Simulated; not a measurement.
# A Ti vacancy in rutile TiO2, 71 atoms, charge −4, part 4 of 4

unnamed code, PAW.

### Step 5. Single point with HSE06

Contents of in.yaml:

```yaml
crystal:
  lattice:
    - [9.182828, 0.000000, 0.000000]
    - [0.000000, 9.182828, 0.000000]
    - [0.000000, 0.000000, 8.816612]
  atoms:
    - { symbol: Ti, position: [0.010853, 0.010774, 0.999099] }
    - { symbol: Ti, position: [0.001164, 0.001074, 0.334711] }
    - { symbol: Ti, position: [0.999969, 0.999881, 0.662255] }
    - { symbol: Ti, position: [0.006461, 0.498187, 0.007793] }
    - { symbol: Ti, position: [0.007279, 0.494906, 0.332351] }
    - { symbol: Ti, position: [0.993946, 0.500872, 0.669622] }
    - { symbol: Ti, position: [0.498287, 0.006353, 0.007812] }
    - { symbol: Ti, position: [0.494961, 0.007220, 0.332377] }
    - { symbol: Ti, position: [0.500917, 0.993905, 0.669632] }
    - { symbol: Ti, position: [0.515860, 0.515779, 0.959850] }
    - { symbol: Ti, position: [0.491136, 0.491054, 0.633848] }
    - { symbol: Ti, position: [0.435694, 0.435621, 0.238223] }
    - { symbol: Ti, position: [0.234484, 0.234468, 0.512420] }
    - { symbol: Ti, position: [0.264547, 0.264465, 0.868029] }
    - { symbol: Ti, position: [0.250889, 0.759227, 0.161075] }
    - { symbol: Ti, position: [0.250845, 0.744636, 0.494727] }
    - { symbol: Ti, position: [0.242554, 0.752242, 0.827274] }
    - { symbol: Ti, position: [0.759307, 0.250801, 0.161066] }
    - { symbol: Ti, position: [0.744730, 0.250756, 0.494716] }
    - { symbol: Ti, position: [0.752325, 0.242473, 0.827266] }
    - { symbol: Ti, position: [0.750569, 0.750486, 0.179508] }
    - { symbol: Ti, position: [0.737110, 0.737067, 0.501328] }
    - { symbol: Ti, position: [0.760444, 0.760383, 0.838038] }
    - { symbol: O, position: [0.149325, 0.149242, 0.987008] }
    - { symbol: O, position: [0.138280, 0.138203, 0.362118] }
    - { symbol: O, position: [0.146351, 0.146259, 0.680994] }
    - { symbol: O, position: [0.151129, 0.654500, 0.000263] }
    - { symbol: O, position: [0.151865, 0.651955, 0.330113] }
    - { symbol: O, position: [0.148874, 0.652190, 0.667922] }
    - { symbol: O, position: [0.654582, 0.151048, 0.000264] }
    - { symbol: O, position: [0.652030, 0.151787, 0.330118] }
    - { symbol: O, position: [0.652275, 0.148790, 0.667925] }
    - { symbol: O, position: [0.655024, 0.654937, 0.999367] }
    - { symbol: O, position: [0.654567, 0.654488, 0.333049] }
    - { symbol: O, position: [0.647129, 0.647053, 0.665179] }
    - { symbol: O, position: [0.366001, 0.365921, 0.019730] }
    - { symbol: O, position: [0.335345, 0.335185, 0.362804] }
    - { symbol: O, position: [0.346869, 0.346786, 0.676426] }
    - { symbol: O, position: [0.344173, 0.852413, 0.997291] }
    - { symbol: O, position: [0.343455, 0.850608, 0.334052] }
    - { symbol: O, position: [0.343580, 0.849570, 0.667026] }
    - { symbol: O, position: [0.852495, 0.344092, 0.997298] }
    - { symbol: O, position: [0.850693, 0.343372, 0.334048] }
    - { symbol: O, position: [0.849666, 0.343494, 0.667030] }
    - { symbol: O, position: [0.848964, 0.848882, 0.999972] }
    - { symbol: O, position: [0.847090, 0.847008, 0.336259] }
    - { symbol: O, position: [0.845495, 0.845409, 0.668511] }
    - { symbol: O, position: [0.093607, 0.409235, 0.169224] }
    - { symbol: O, position: [0.093621, 0.400700, 0.506104] }
    - { symbol: O, position: [0.103228, 0.405575, 0.837264] }
    - { symbol: O, position: [0.097056, 0.902698, 0.166781] }
    - { symbol: O, position: [0.091242, 0.893539, 0.505428] }
    - { symbol: O, position: [0.093968, 0.897172, 0.834944] }
    - { symbol: O, position: [0.609636, 0.398904, 0.153597] }
    - { symbol: O, position: [0.599908, 0.390899, 0.498041] }
    - { symbol: O, position: [0.603276, 0.400232, 0.822828] }
    - { symbol: O, position: [0.597313, 0.899695, 0.168421] }
    - { symbol: O, position: [0.596244, 0.901178, 0.503528] }
    - { symbol: O, position: [0.595858, 0.899434, 0.834279] }
    - { symbol: O, position: [0.409310, 0.093511, 0.169218] }
    - { symbol: O, position: [0.400769, 0.093526, 0.506117] }
    - { symbol: O, position: [0.405661, 0.103143, 0.837263] }
    - { symbol: O, position: [0.398983, 0.609567, 0.153583] }
    - { symbol: O, position: [0.390977, 0.599797, 0.498004] }
    - { symbol: O, position: [0.400316, 0.603191, 0.822825] }
    - { symbol: O, position: [0.902777, 0.096973, 0.166783] }
    - { symbol: O, position: [0.893623, 0.091157, 0.505432] }
    - { symbol: O, position: [0.897257, 0.093886, 0.834943] }
    - { symbol: O, position: [0.899778, 0.597229, 0.168420] }
    - { symbol: O, position: [0.901253, 0.596164, 0.503530] }
    - { symbol: O, position: [0.899521, 0.595774, 0.834281] }
  symmetry: { detect: false }
kpoints:
  mp_grid: { grid: [1, 1, 1], shift: [0.25, 0.25, 0.25] }
hamiltonian:
  xc: hse06
total_charge: -4
scf:
  occupations: { method: fermi_dirac, width: 0.01 }
output:
  forces: true
  eigenvalues: true
  populations: true
  charged_corrections: { epsilon: 100 }
  eigenstates: { kpoints: [[0.25, 0.25, 0.25]], e_range: [-6.0, 6.0], localisation: true }
```

Started as:

```
$ dft run in.yaml --threads 4 --pin off --max-ram 42750MiB --runs-dir r --events-out ev --progress --plain --backend cuda --devices 0, --max-vram 37GiB
```

What it wrote:

```text
Pseudopotentials: kind: paw
Functional definition: HSE06
  parameter a = 0.25
  parameter omega = 0.11/bohr
  exchange = pbe_x - a*pbe_x_sr(omega) + a*exact_x_sr(omega)
  correlation = pbe_c
Crystal: 71 atoms, lattice volume = 743.455 Å³
Basis set: ecut = 420 eV, 14577 PW (Γ), exchange–correlation on 128×128×120 points (8 copies of the dense FFT grid, shifted against one another)
Bands: 355, of which v1, the nominal top of the filled ones, is band 284 counted from 1 (283 counted from 0)
Symmetry: 1 space group operations
k-points: 1
Non-local potential: Ti, projectors of the file, l = 0: 3, l = 1: 2, l = 2: 3, l = 3: 1
Non-local potential: O, projectors of the file, l = 0: 2, l = 1: 2, l = 2: 1
PAW form: soft (Blöchl's): semilocal exchange-correlation on the pseudo side does not see the compensation charge
PAW frozen core: Ti, regenerated for the run's functional, and the local potential with it (the file was generated under x = pbe(κ = 0.804, μ = 0.2195149727645171), c = pbe(β = 0.06672455060314922))
PAW frozen core: O, regenerated for the run's functional, and the local potential with it (the file was generated under x = pbe(κ = 0.804, μ = 0.2195149727645171), c = pbe(β = 0.06672455060314922))
PAW one-centre angular grid: Ti, 590 points (default); XC on 64 Gauss nodes
PAW one-centre angular grid: O, 110 points (default); XC on 96 Gauss nodes
Initial density: superposition of atomic densities (neutral atoms scaled as one to the charged cell's electrons: chi_scale 0, normalization atom), corrected by the library's trained network
Initial wavefunctions: pseudopotential atomic-orbital guess
Functional: x = pbe(κ = 0.804, μ = 0.2195149727645171), c = pbe(β = 0.06672455060314922), warm-up for x = pbe(κ = 0.804, μ = 0.2195149727645171) + 0.25 (exact − pbe) at short range (hse, ω = 0.20786987370883472 Å⁻¹), c = pbe(β = 0.06672455060314922); HSE06 as pw.x's `hse` composes it (authors' and Libxc's form: `xc: wpbeh`)
SCF iter   1: F=—  HF=-84777.486717 eV  |F-HF|=—  |Δ(HF+E_count)|=         —  Δρ=1.56e-2  dr2=2.13e0  ethr=1.77e-3  ⟨swp⟩=5.0  Hψ=1449  notcnv=0
preconditioner: auto → none  [insulator: Δε(μ)=2.496 eV  Ē_g=9.896 eV  σ=0.010 eV  W_gap=1.00  n_scr=234 (ndim 8)  ℏωp=26.7 eV  f_vac=0.020  D(μ)=0.00/eV (n_scr^D=0)]
SCF iter   2: F=—  HF=-84777.650832 eV  |F-HF|=—  |Δ(HF+E_count)|=   1.64e-1  Δρ=2.17e-2  dr2=4.88e0  ethr=3.75e-4  ⟨swp⟩=7.0  Hψ=1244  notcnv=0  recentre
[... 5 lines of SCF cycles left out ...]
SCF iter   7: F=—  HF=-84776.953910 eV  |F-HF|=—  |Δ(HF+E_count)|=   1.16e-3  Δρ=2.23e-4  dr2=6.43e-4  ethr=3.28e-7  ⟨swp⟩=7.0  Hψ=1163  notcnv=0  defer=1
SCF iter   8: F=-84776.953751 eV  HF=-84776.953827 eV  |F-HF|=7.60e-5  |Δ(HF+E_count)|=   8.24e-5  Δρ=1.06e-4  dr2=9.64e-5  ethr=1.13e-7  ⟨swp⟩=5.0  Hψ=722  notcnv=0  defer=2
SCF 1 stopped early in 8 iterations: F = -84776.953751 eV  dr2 = 9.64e-5
Initial density: handed on by an earlier stage of this run
Initial wavefunctions: those handed on with the density
Functional: x = pbe(κ = 0.804, μ = 0.2195149727645171) + 0.25 (exact − pbe) at short range (hse, ω = 0.20786987370883472 Å⁻¹), c = pbe(β = 0.06672455060314922); HSE06 as pw.x's `hse` composes it (authors' and Libxc's form: `xc: wpbeh`)
Exchange kernel: α = 0.2500, screened, ω = 0.2079 Å⁻¹, Wigner–Seitz truncation, v(0) = 853.4098 eV·Å³, q-mesh 1×1×1, nearest image of the exchange supercell L = 8.82 Å, pair-density grid 45×45×45, without the augmentation charges, whose exchange is taken in its separable form (sized by the pseudopotential files, 64×64×60 at the most)
Frozen-core exchange: fock
SCF iter   1: F=—  HF=-84762.203637 eV  |F-HF|=—  |Δ(HF+E_count)|=         —  Δρ=3.56e-2  dr2=1.34e1  ethr=1.70e-7  ⟨swp⟩=7.0  Hψ=2047  notcnv=0
preconditioner: auto → none  [insulator: Δε(μ)=4.642 eV  Ē_g=12.665 eV  σ=0.010 eV  W_gap=1.00  n_scr=234 (ndim 8)  ℏωp=26.7 eV  f_vac=0.017  D(μ)=0.00/eV (n_scr^D=0)]
[... 7 lines left out ...]
SCF 2 stopped early in 8 iterations: F = -84759.202975 eV  dr2 = 1.93e-4
  Residual-converged pass: ⟨swp⟩=4.0  Hψ=1073  notcnv=0  max |occ|·‖R‖ = 4.8e-6 eV (tolerance 6.7e-6 eV)  dr2=1.88e-4  dr2_onsite=8.94e-6  max |Δocc| = 0.0e0
hybrid outer 1: dexx = +6.086e-1 eV, tail = 1.32e-3 eV
[... 1 line left out ...]
preconditioner: auto → none  [insulator: Δε(μ)=3.814 eV  Ē_g=11.940 eV  σ=0.010 eV  W_gap=1.00  n_scr=234 (ndim 8)  ℏωp=26.7 eV  f_vac=0.019  D(μ)=0.00/eV (n_scr^D=0)]
[... 1 line left out ...]
SCF iter   3: F=—  HF=-84759.191263 eV  |F-HF|=—  |Δ(HF+E_count)|=   4.87e-5  Δρ=5.49e-5  dr2=3.27e-5  ethr=3.93e-9  ⟨swp⟩=5.0  Hψ=1179  notcnv=0
SCF iter   4: F=—  HF=-84759.191257 eV  |F-HF|=—  |Δ(HF+E_count)|=   6.24e-6  Δρ=1.65e-5  dr2=2.86e-6  ethr=3.93e-9  ⟨swp⟩=4.0  Hψ=738  notcnv=0
SCF iter   5: F=—  HF=-84759.191256 eV  |F-HF|=—  |Δ(HF+E_count)|=   3.52e-7  Δρ=7.42e-6  dr2=6.49e-7  ethr=4.02e-10  ⟨swp⟩=3.0  Hψ=785  notcnv=0
[... 3 lines of SCF cycles left out ...]
SCF iter   9: F=—  HF=-84759.191259 eV  |F-HF|=—  |Δ(HF+E_count)|=   1.82e-7  Δρ=2.31e-6  dr2=2.92e-8  ethr=4.23e-12 (applied; sched 2.19e-12)  ⟨swp⟩=8.0  Hψ=1237  notcnv=0
SCF iter  10: F=-84759.191259 eV  HF=-84759.191259 eV  |F-HF|=8.29e-10  |Δ(HF+E_count)|=   7.38e-9  Δρ=7.96e-7  dr2=4.46e-9  ethr=7.75e-12 (applied; sched 2.19e-12)  ⟨swp⟩=3.0  Hψ=654  notcnv=0
SCF 3 converged in 10 iterations: F = -84759.191259 eV  dr2 = 4.46e-9
  Residual-converged pass: ⟨swp⟩=3.0  Hψ=708  notcnv=0  max |occ|·‖R‖ = 2.0e-6 eV (tolerance 2.6e-6 eV)  dr2=4.49e-9  dr2_onsite=2.69e-10  max |Δocc| = 0.0e0
[... from here the SCF cycle lines were not kept, up to the last twenty ...]
hybrid outer 2: dexx = +6.335e-5 eV, tail = 2.45e-7 eV, Δε = 5.61e-3 eV (about 8.27e-5 eV left of the loop's levels), ΔF = 1.49e-2 eV/Å (tail 1.23e-3)
SCF iter   1: F=—  HF=-84759.191261 eV  |F-HF|=—  |Δ(HF+E_count)|=         —  Δρ=3.03e-6  dr2=8.01e-8  ethr=2.16e-10  ⟨swp⟩=14.0  Hψ=1319  notcnv=0
preconditioner: auto → none  [insulator: Δε(μ)=3.810 eV  Ē_g=11.937 eV  σ=0.010 eV  W_gap=1.00  n_scr=234 (ndim 8)  ℏωp=26.7 eV  f_vac=0.019  D(μ)=0.00/eV (n_scr^D=0)]
SCF iter   2: F=-84759.191261 eV  HF=-84759.191261 eV  |F-HF|=6.55e-9  |Δ(HF+E_count)|=   2.03e-8  Δρ=7.70e-7  dr2=1.18e-8  ethr=1.29e-11  ⟨swp⟩=3.0  Hψ=758  notcnv=0
SCF 4 converged in 2 iterations: F = -84759.191261 eV  dr2 = 1.18e-8
  Residual-converged pass: ⟨swp⟩=3.0  Hψ=650  notcnv=0  max |occ|·‖R‖ = 2.9e-6 eV (tolerance 3.0e-6 eV)  dr2=1.19e-8  dr2_onsite=4.88e-10  max |Δocc| = 0.0e0
hybrid outer 3: dexx = +2.170e-8 eV, tail = 2.45e-8 eV, Δε = 7.05e-5 eV (about 2.24e-5 eV left of the loop's levels), ΔF = 4.35e-4 eV/Å (tail 4.43e-4)
NSCF: frozen V_eff on 1 k-points
hybrid SCF converged: 3 outer / 20 inner (+8 warm-up), last move |dexx| = 2.17e-8 eV, tail = 2.45e-8 eV
Stability not checked: this state was not tested for a lower state beside it, because the functional holds exact exchange (a hybrid, or Hartree-Fock), whose exchange loop this test does not read (fock_operator; see scf.lower_state_search)
Free energy (F): -84759.191261 eV
Harris-Foulkes:  -84759.191261 eV  (|F-HF|=6.55e-9)
Internal energy: -84759.191261 eV  (E = F + TS)
E sigma→0 (E₀):  -84759.191261 eV
Fermi energy:    9.598034 eV
--- Per-component energies (eV) ---
  E_band       = -5928.122122
  E_kinetic    = 14834.185999
  E_local      = -37285.289943  (includes V_loc(G=0)·N_el)
  E_nonlocal   = 2252.417444
  E_hartree    = 14222.667730
  E_xc         = -4714.723940
  E_vxc        = -5921.600373  (∫ρ·V_xc dr)
  E_exx        = -1856.434233  (= α·E_x^exact, valence–valence)
  E_paw        = -30896.684618  (= ΣΔE_a)
  E_vpaw       = -4540.423118  (= ΣTr[D̂ρ^β])
  E_aug_tail   = 0.119946  (compensation charges beyond the density's cutoff)
  E_ewald      = -41310.215358
  E_core_change = -5.234249  (= ΣΔE_core)
  E_smearing   = -0.000000  (= −TS)
  E_closure    = -0.000039  (closes the sum)
  E_deformation_potential = -74.036676  (in the stress; not in F)
  Σ components = -84759.191261   (vs F -84759.191261, Δ=-1.46e-11)
--- Forces (eV/Å), atoms counted from 1 ---
  atom   1  Ti     0.22383105     0.22374445     0.00150849
  atom   2  Ti     0.22978932     0.22988254     0.09285967
  atom   3  Ti     0.05521410     0.05527472    -0.01085945
  atom   4  Ti     0.06513227    -0.07092676     0.15843154
  atom   5  Ti     0.03821250    -0.08925453    -0.16704414
  atom   6  Ti    -0.00367744    -0.00633088    -0.06484405
  atom   7  Ti    -0.07100913     0.06531427     0.15876339
  atom   8  Ti    -0.08924137     0.03817669    -0.16719207
  atom   9  Ti    -0.00630174    -0.00364454    -0.06488761
  atom  10  Ti     0.00322684     0.00296496    -0.05836751
  atom  11  Ti    -0.02832214    -0.02865324    -0.24889865
  atom  12  Ti    -0.26806928    -0.26872670     0.26693008
  atom  13  Ti    -0.08563598    -0.08630709    -0.19689517
  atom  14  Ti    -0.16835007    -0.16839442     0.13608499
  atom  15  Ti    -0.01406446     0.01473881    -0.00158983
  atom  16  Ti     0.11889723    -0.11452216    -0.01327551
  atom  17  Ti    -0.03935698     0.02595292     0.00112637
  atom  18  Ti     0.01465018    -0.01401813    -0.00157457
  atom  19  Ti    -0.11462227     0.11893221    -0.01299986
  atom  20  Ti     0.02589187    -0.03928044     0.00109602
  atom  21  Ti    -0.05734273    -0.05727069     0.18237930
  atom  22  Ti    -0.06489801    -0.06495296    -0.10603309
  atom  23  Ti     0.05710841     0.05709422    -0.00177805
  atom  24  O     -0.07309916    -0.07306377    -0.13104053
  atom  25  O     -0.14626527    -0.14610519     0.14923592
  atom  26  O      0.00065082     0.00088460    -0.20264176
  atom  27  O      0.08899294     0.11871019    -0.03314281
  atom  28  O      0.09793267     0.08895641     0.04310911
  atom  29  O      0.08199754     0.09425430     0.04914399
  atom  30  O      0.11869115     0.08891515    -0.03308722
  atom  31  O      0.08910486     0.09801552     0.04308543
  atom  32  O      0.09413381     0.08193865     0.04918597
  atom  33  O     -0.00375359    -0.00368480    -0.11142799
  atom  34  O      0.31353326     0.31357509     0.04724926
  atom  35  O      0.12651803     0.12663740    -0.12482019
  atom  36  O      0.07581148     0.07587035    -0.19912113
  atom  37  O      0.27628372     0.27714395    -0.29563775
  atom  38  O     -0.02353341    -0.02341835     0.04387068
  atom  39  O     -0.11366844    -0.12152265     0.04074347
  atom  40  O     -0.10948813    -0.11382989    -0.02495712
  atom  41  O     -0.07776707    -0.07545395     0.04968595
  atom  42  O     -0.12146368    -0.11366837     0.04075212
  atom  43  O     -0.11375448    -0.10934451    -0.02494252
  atom  44  O     -0.07550303    -0.07772132     0.04965474
  atom  45  O     -0.12586401    -0.12578154    -0.11896153
  atom  46  O     -0.13437857    -0.13436290    -0.10044517
  atom  47  O     -0.08538776    -0.08529104     0.14042300
  atom  48  O     -0.31926403     0.33221995    -0.00305709
  atom  49  O     -0.11065360     0.13327788     0.01294622
  atom  50  O     -0.08824553     0.11418720     0.10561371
  atom  51  O     -0.01547705     0.03100655    -0.02059525
  atom  52  O     -0.07059183     0.11225282     0.01918738
  atom  53  O     -0.01064204     0.00407673    -0.04408657
  atom  54  O     -0.21187536     0.04110420     0.04149856
  atom  55  O      0.02047236    -0.01177829     0.15504138
  atom  56  O     -0.13544041     0.15887693     0.09657943
  atom  57  O     -0.08640515     0.11348540    -0.00462289
  atom  58  O     -0.12447930     0.08698460     0.08054553
  atom  59  O     -0.04474169     0.10055075    -0.05353964
  atom  60  O      0.33233686    -0.31932119    -0.00306355
  atom  61  O      0.13352068    -0.11075688     0.01317544
  atom  62  O      0.11415640    -0.08829187     0.10524627
  atom  63  O      0.04097511    -0.21183039     0.04156181
  atom  64  O     -0.01180017     0.02058825     0.15528910
  atom  65  O      0.15871318    -0.13531966     0.09644486
  atom  66  O      0.03098214    -0.01546686    -0.02061533
  atom  67  O      0.11233234    -0.07062943     0.01912777
  atom  68  O      0.00412557    -0.01073656    -0.04402752
  atom  69  O      0.11361490    -0.08652827    -0.00439701
  atom  70  O      0.08708882    -0.12452207     0.08063310
  atom  71  O      0.10055382    -0.04484069    -0.05375133
  max |Σ_I F_I| component: 4.19e-5 eV/Å
--- Charged-cell corrections in eV (Makov–Payne, q = -4.000 e, ε = 100.000) ---
  F (periodic)     = -84759.191261  (uncorrected; the corrections below are reported, never added to it)
  E_corr1          = +0.360594  (monopole, q²α_M/2εL)
  F Makov-Payne    = -84758.830667  (F + E_corr1; no measured alignment; for a localised charge, not one spread in a band: unchecked)
--- Band table (eV) ---
  k-point 0: bands = [... 272 lower levels ..., "6.9015", "6.9682", "7.0112", "7.0468", "7.0617", "7.1368", "7.2167", "7.2203", "7.3113", "7.3504", "7.3575", "7.6929", "11.5032", "11.6475", "11.6508", "11.7045", "11.7671", "11.7863", "11.8195", "11.8672", "11.8795", "11.9398", "11.9553", "11.9870", ... 59 higher levels ...]
--- Löwdin populations: 71 sites ---
  site symbol       q [e]
     0     Ti     10.5263
     1     Ti     10.5307
     2     Ti     10.5238
     3     Ti     10.5374
     4     Ti     10.5282
     5     Ti     10.5108
     6     Ti     10.5374
     7     Ti     10.5282
     8     Ti     10.5108
     9     Ti     10.6011
    10     Ti     10.5499
    11     Ti     10.5644
    12     Ti     10.5280
    13     Ti     10.5053
    14     Ti     10.5155
    15     Ti     10.5224
    16     Ti     10.5170
    17     Ti     10.5155
    18     Ti     10.5224
    19     Ti     10.5170
    20     Ti     10.5327
    21     Ti     10.5433
    22     Ti     10.5335
    23      O      6.6272
    24      O      6.6369
    25      O      6.7639
    26      O      6.7542
    27      O      6.7611
    28      O      6.7426
    29      O      6.7542
    30      O      6.7611
    31      O      6.7426
    32      O      6.7545
    33      O      6.6594
    34      O      6.7808
    35      O      6.7485
    36      O      6.6379
    37      O      6.7945
    38      O      6.7524
    39      O      6.7462
    40      O      6.7510
    41      O      6.7524
    42      O      6.7462
    43      O      6.7510
    44      O      6.7648
    45      O      6.7642
    46      O      6.7613
    47      O      6.6255
    48      O      6.7583
    49      O      6.7734
    50      O      6.7538
    51      O      6.7591
    52      O      6.7521
    53      O      6.7232
    54      O      6.6895
    55      O      6.7307
    56      O      6.7669
    57      O      6.7744
    58      O      6.7785
    59      O      6.6255
    60      O      6.7581
    61      O      6.7734
    62      O      6.7232
    63      O      6.6896
    64      O      6.7307
    65      O      6.7538
    66      O      6.7591
    67      O      6.7521
    68      O      6.7669
    69      O      6.7743
    70      O      6.7785
  spilling = 0.004084 (of n_electrons = 568.000000)
```

Wall time 28 s (1 × NVIDIA H100 80GB HBM3 with 4 threads of AMD EPYC 7R13, shared host); peak host memory 2.7 GiB.

Top filled level 7.693 eV, lowest empty level 11.503 eV: 3.81 eV apart at the single k point (¼, ¼, ¼). This point lies off Γ, so the spacing can exceed the gap by much.

The states next to the gap (eigenstates.tsv), from the top filled level:

```csv
level (eV),spin,filling,atoms sharing it,main element,its share,largest atom
0.00,both,2.00,45.5,O,0.97,–
3.81,both,0.00,23.5,Ti,0.81,–
3.95,both,0.00,26.7,Ti,0.82,–
3.96,both,0.00,19.5,Ti,0.80,–
4.01,both,0.00,26.8,Ti,0.81,–
4.07,both,0.00,20.1,Ti,0.80,Ti15 (0.10)
4.09,both,0.00,26.9,Ti,0.79,–
4.13,both,0.00,24.9,Ti,0.79,–
```

### Step 6. Results

This closing draws on all 4 parts.

```
                   level        time  top filled to lowest empty (eV)
      PBEsol, relaxation  12 s (GPU)                             2.07
                   HSE06  29 s (GPU)                             3.62
HSE06, at the band's top  28 s (GPU)                             3.81
```

| quantity | value |
| --- | --- |
| relaxation | 7 recorded steps, 4.66 eV gained |
| largest shift | 0.23 Å (O63 and others alike) |
| barrier forwards, backwards | 2.32, 2.29 eV |
| jump | Ti by 3.40 Å |
| band iterations | 38 |
| top less start by HSE06 | 2.49 eV |

**In words.** Relaxation gains 4.66 eV, with shifts up to 0.23 Å (O63 and others alike). Part of this undoes the random shake of the start. The PBEsol barrier is 2.32 eV forwards and 2.29 eV back, about 90 times kT at 300 K, without charge corrections. The cell's size and k points aren't converged for it. The program's check left the order of the top open. On the same two geometries HSE06 gives 2.49 eV. At the same k points, PBEsol gives a spacing 1.55 eV smaller than the 3.62 eV of HSE06. In a defect cell this spacing can involve defect levels, so it need not be the gap.
